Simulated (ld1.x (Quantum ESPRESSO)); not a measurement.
**At: generating and testing an ultrasoft potential**

Aim: build the potential from the settings below, then test how well it stands in for the atom: other configurations, scattering, ghost states and the plane-wave cutoff that it needs.

The numbers are computed with ld1.x (Quantum ESPRESSO) 7.5 (LDA (PW92), scalar-relativistic, spin-unpolarised reference atom).

### Step 1. The atom and the settings

The settings as typed:

```json
{"element": "astatine (At, Z = 85)", "type": "ultrasoft", "frozen core": "[Xe] 4f14", "valence charge": "17", "reference configuration": "5d10 6s1.5 6p5.5", "partial waves": "6s (bound): rcut 1.30, rcutus 1.75 bohr; 6s channel at 0.25 Ry: rcut 1.30, rcutus 1.75 bohr; 6p (bound): rcut 1.75, rcutus 2.15 bohr; 6p channel at 3.4 Ry: rcut 1.75, rcutus 2.15 bohr; 5d (bound): rcut 1.55, rcutus 1.75 bohr; 5d channel at -1.9 Ry: rcut 1.55, rcutus 1.75 bohr; 5f channel at 0.4 Ry: rcut 2.00, rcutus 2.45 bohr; 5f channel at 1.75 Ry: rcut 2.00, rcutus 2.45 bohr", "local potential": "all-electron potential smoothed inside 1.40 bohr (lloc = -1)", "core correction": "a·sin(br)/r model core inside 0.85 bohr", "augmentation charge": "built from norm-conserving waves at rcut, not smoothed further"}
```

The nodes and maxima of the atom's own shells, from an earlier all-electron run, set the scale for the radii.

All-electron outer shells of the reference configuration (LDA (PW92), scalar-relativistic, ld1.x):

```
shell  level (eV)  outermost node (bohr)  outermost maximum (bohr)
   5s     -187.58                   0.43                      0.74
   5p     -117.74                   0.46                      0.81
   5d      -40.52                   0.49                      0.97
   6s      -20.15                   0.93                      1.70
   6p       -7.16                   1.07                      2.16
```

### Step 2. Generating the potential

At.in reads:

```
 &input
   title='At', zed=85., rel=1, dft='PW', iswitch=3,
   config='[Xe] 4f14 5d10 5f-2 6s1.5 6p5.5',
   nld=4, rlderiv=2.65, eminld=-5.0, emaxld=5.0, deld=0.02
 /
 &inputp
   pseudotype=3, tm=.true., lloc=-1, rcloc=1.40,
   nlcc=.true., rcore=0.85,
   file_pseudopw='At.UPF', file_wfcaegen='ae.wfc', file_wfcncgen='nc.wfc', file_beta='beta', file_chi='chi', file_wfcusgen='us.wfc'
 /
8
6S  1  0   1.50   0.00  1.30  1.75  0.0
6S  1  0   0.00   0.25  1.30  1.75  0.0
6P  2  1   5.50   0.00  1.75  2.15  0.0
6P  2  1   0.00   3.40  1.75  2.15  0.0
5D  3  2  10.00   0.00  1.55  1.75  0.0
5D  3  2   0.00  -1.90  1.55  1.75  0.0
5F  4  3  -2.00   0.40  2.00  2.45  0.0
5F  4  3  -2.00   1.75  2.00  2.45  0.0
 &test
   configts(1)='5d10 6s1.5 6p5.5'
 /
```

On the command line:

```console
$ ld1.x < At.in > At.out
```

What the program wrote to At.out (without the banner and most projector matrices):

```text
     Program LD1 v.7.5
     --------------------------- All-electron run ----------------------------

     At
     scalar relativistic calculation

     atomic number is 85.00
     dft =PW   lsd =0 sic =0 latt =0  beta=0.20 tr2=1.0E-14
     Exchange-correlation= PW
                           (   1   4   0   0   0   0   0)
     mesh =1285 r(mesh) = 100.21809 a.u. xmin = -7.00 dx = 0.01250
     1 Ry =  13.60569312 eV, c = 137.03599908

     n l     nl                  e(Ry)          e(Ha)          e(eV)
     1 0     1S 1( 2.00)     -7046.4470     -3523.2235    -95871.7957
     2 0     2S 1( 2.00)     -1277.5882      -638.7941    -17382.4728
     2 1     2P 1( 6.00)     -1086.6610      -543.3305    -14784.7766
     3 0     3S 1( 2.00)      -311.7383      -155.8691     -4241.4154
     3 1     3P 1( 6.00)      -257.5980      -128.7990     -3504.7997
     4 0     4S 1( 2.00)       -73.4117       -36.7058      -998.8168
     4 1     4P 1( 6.00)       -55.6833       -27.8417      -757.6105
     3 2     3D 1(10.00)      -204.9153      -102.4577     -2788.0152
     5 0     5S 1( 2.00)       -13.7866        -6.8933      -187.5760
     5 1     5P 1( 6.00)        -8.6537        -4.3268      -117.7391
     4 2     4D 1(10.00)       -35.9687       -17.9843      -489.3786
     4 3     4F 1(14.00)       -14.3845        -7.1922      -195.7109
     5 2     5D 1(10.00)        -2.9779        -1.4889       -40.5159
     6 0     6S 1( 1.50)        -1.4808        -0.7404       -20.1468
     6 1     6P 1( 5.50)        -0.5260        -0.2630        -7.1572

     final scf error:  6.3E-15 reached in  27 iterations

     Etot =  -45711.434405 Ry,  -22855.717202 Ha, -621935.748721 eV

     Ekin =   52245.099126 Ry,   26122.549563 Ha,  710830.785886 eV
     Encl = -114588.669814 Ry,  -57294.334907 Ha,-1559058.276858 eV
     Eh   =   17430.512754 Ry,    8715.256377 Ha,  237154.207508 eV
     Exc  =    -798.376471 Ry,    -399.188235 Ha,  -10862.465257 eV

     normalization and overlap integrals

     s(1S/1S) =  1.000000  <r> =   0.0153  <r2> =    0.0003  r(max) =   0.0093
     s(2S/2S) =  1.000000  <r> =   0.0643  <r2> =    0.0049  r(max) =   0.0541
     s(2P/2P) =  1.000000  <r> =   0.0588  <r2> =    0.0042  r(max) =   0.0454
     s(3S/3S) =  1.000000  <r> =   0.1660  <r2> =    0.0315  r(max) =   0.1526
     s(3P/3P) =  1.000000  <r> =   0.1686  <r2> =    0.0330  r(max) =   0.1545
     s(4S/4S) =  1.000000  <r> =   0.3634  <r2> =    0.1490  r(max) =   0.3438
     s(4P/4P) =  1.000000  <r> =   0.3887  <r2> =    0.1716  r(max) =   0.3660
     s(3D/3D) =  1.000000  <r> =   0.1529  <r2> =    0.0273  r(max) =   0.1249
     s(5S/5S) =  1.000000  <r> =   0.7877  <r2> =    0.6945  r(max) =   0.7370
     s(5P/5P) =  1.000000  <r> =   0.8945  <r2> =    0.9004  r(max) =   0.8145
     s(4D/4D) =  1.000000  <r> =   0.4066  <r2> =    0.1906  r(max) =   0.3706
     s(4F/4F) =  1.000000  <r> =   0.4178  <r2> =    0.2072  r(max) =   0.3270
     s(5D/5D) =  1.000000  <r> =   1.1219  <r2> =    1.4453  r(max) =   0.9703
     s(6S/6S) =  1.000000  <r> =   1.9377  <r2> =    4.2320  r(max) =   1.7029
     s(6P/6P) =  1.000000  <r> =   2.6004  <r2> =    7.7677  r(max) =   2.1594

     ------------------------ End of All-electron run ------------------------

     --------------------- Generating US pseudopotential ---------------------

      Generating local potential from pseudized AE potential:
      Matching radius rcloc =   1.4000

      Local pseudo, rcloc= 1.394 Estimated cut-off energy=    12.93 Ry

      Computing core charge for nlcc:

       r > 0.86 : true rho core
       r < 0.86 : rho core = a sin(br)/r    a=  31.13  b=   2.91

      Integrated core pseudo-charge :  13.93

      Wfc   6S  rcut= 1.293  Using Troullier-Martins method
      Wfc-us  6S rcutus= 1.746  Estimated cut-off energy=    14.76 Ry

      Wfc   6S  rcut= 1.293  Using Troullier-Martins method
      Wfc-us  6S rcutus= 1.746  Estimated cut-off energy=    17.34 Ry

      Wfc   6P  rcut= 1.746  Using Troullier-Martins method
      Wfc-us  6P rcutus= 2.133  Estimated cut-off energy=    16.42 Ry

      Wfc   6P  rcut= 1.746  Using Troullier-Martins method
      Wfc-us  6P rcutus= 2.133  Estimated cut-off energy=    25.87 Ry

      Wfc   5D  rcut= 1.541  Using Troullier-Martins method
      Wfc-us  5D rcutus= 1.746  Estimated cut-off energy=    39.86 Ry

      Wfc   5D  rcut= 1.541  Using Troullier-Martins method
      Wfc-us  5D rcutus= 1.746  Estimated cut-off energy=    56.20 Ry

      Wfc   5F  rcut= 1.979  Using Troullier-Martins method
      Wfc-us  5F rcutus= 2.478  Estimated cut-off energy=    23.72 Ry

      Wfc   5F  rcut= 1.979  Using Troullier-Martins method
      Wfc-us  5F rcutus= 2.478  Estimated cut-off energy=    27.76 Ry

     ------------------- End of pseudopotential generation -------------------

     [... the all-electron block is printed once more ...]


     Computing logarithmic derivative in   2.65413
     Computing logarithmic derivative in   2.65413
     Computing the partial wave expansion
     R is outside the sphere for l=    0 j= 0.00
     R is outside the sphere for l=    0 j= 0.00
     R is outside the sphere for l=    1 j= 0.00
     R is outside the sphere for l=    1 j= 0.00
     R is outside the sphere for l=    2 j= 0.00
     R is outside the sphere for l=    2 j= 0.00
     R is outside the sphere for l=    3 j= 0.00
     R is outside the sphere for l=    3 j= 0.00

     ---------------------- Testing the pseudopotential ----------------------

     At
     scalar relativistic calculation

     atomic number is 85.00   valence charge is 17.00
     dft =PW   lsd =0 sic =0 latt =0  beta=0.20 tr2=1.0E-14
     mesh =1285 r(mesh) = 100.21809 xmin = -7.00 dx = 0.01250

     n l     nl             e AE (Ry)        e PS (Ry)    De AE-PS (Ry)
     3 2     5D   1(10.00)       -2.97786       -2.97786        0.00000
     1 0     6S   1( 1.50)       -1.48076       -1.48077        0.00001
     2 1     6P   1( 5.50)       -0.52604       -0.52605        0.00000

     eps = 5.9E-17  iter =  6

     Etot =  -45711.434405 Ry,  -22855.717202 Ha, -621935.748721 eV
     Etotps =  -222.794686 Ry,    -111.397343 Ha,   -3031.276121 eV

     Ekin =      56.093775 Ry,      28.046888 Ha,     763.194692 eV
     Encl =    -433.052339 Ry,    -216.526170 Ha,   -5891.977233 eV
     Ehrt =     161.567688 Ry,      80.783844 Ha,    2198.240385 eV
     Ecxc =     -56.484608 Ry,     -28.242304 Ha,    -768.512246 eV
     (Ecc =     -29.901185 Ry,     -14.950593 Ha,    -406.826347 eV)
     Epseu=      49.080798 Ry,      24.540399 Ha,     667.778280 eV

     ---------------------- End of pseudopotential test ----------------------
```

Wall time 3 s (1 thread of Neoverse-V1, shared host). (Generation and the later configuration tests together.)

Partial waves on a coarse radial grid (AE all-electron, PS pseudo):

```
r (bohr)    6p AE   6p PS    6s AE   6s PS
   0.123  -0.1537  0.0064  -0.2112  0.0439
   0.245   0.1613  0.0250   0.2494  0.0908
   0.368   0.1585  0.0553   0.1431  0.1442
   0.490  -0.0995  0.0957  -0.2536  0.2053
   0.613  -0.2947  0.1449  -0.4433  0.2758
   0.735  -0.3384  0.2004  -0.3742  0.3539
   0.858  -0.2622  0.2608  -0.1533  0.4387
   0.980  -0.1208  0.3231   0.1115  0.5256
   1.103   0.0444  0.3860   0.3596  0.6116
   1.225   0.2037  0.4467   0.5577  0.6904
   1.348   0.3452  0.5044   0.7012  0.7582
   1.470   0.4609  0.5565   0.7914  0.8093
   1.593   0.5517  0.6026   0.8379  0.8408
   1.715   0.6178  0.6409   0.8496  0.8496
   1.838   0.6632  0.6711   0.8356  0.8356
   1.960   0.6903  0.6919   0.8035  0.8035
   2.083   0.7030  0.7030   0.7592  0.7592
   2.205   0.7037  0.7037   0.7080  0.7080
   2.328   0.6952  0.6952   0.6529  0.6529
   2.450   0.6796  0.6796   0.5972  0.5972
   2.573   0.6586  0.6586   0.5420  0.5420
   2.695   0.6340  0.6340   0.4893  0.4893
   2.818   0.6066  0.6066   0.4392  0.4392
   2.940   0.5777  0.5777   0.3929  0.3929
   3.063   0.5477  0.5477   0.3499  0.3499
   3.185   0.5176  0.5176   0.3109  0.3109
```

(Continued in part 2 of 2.)
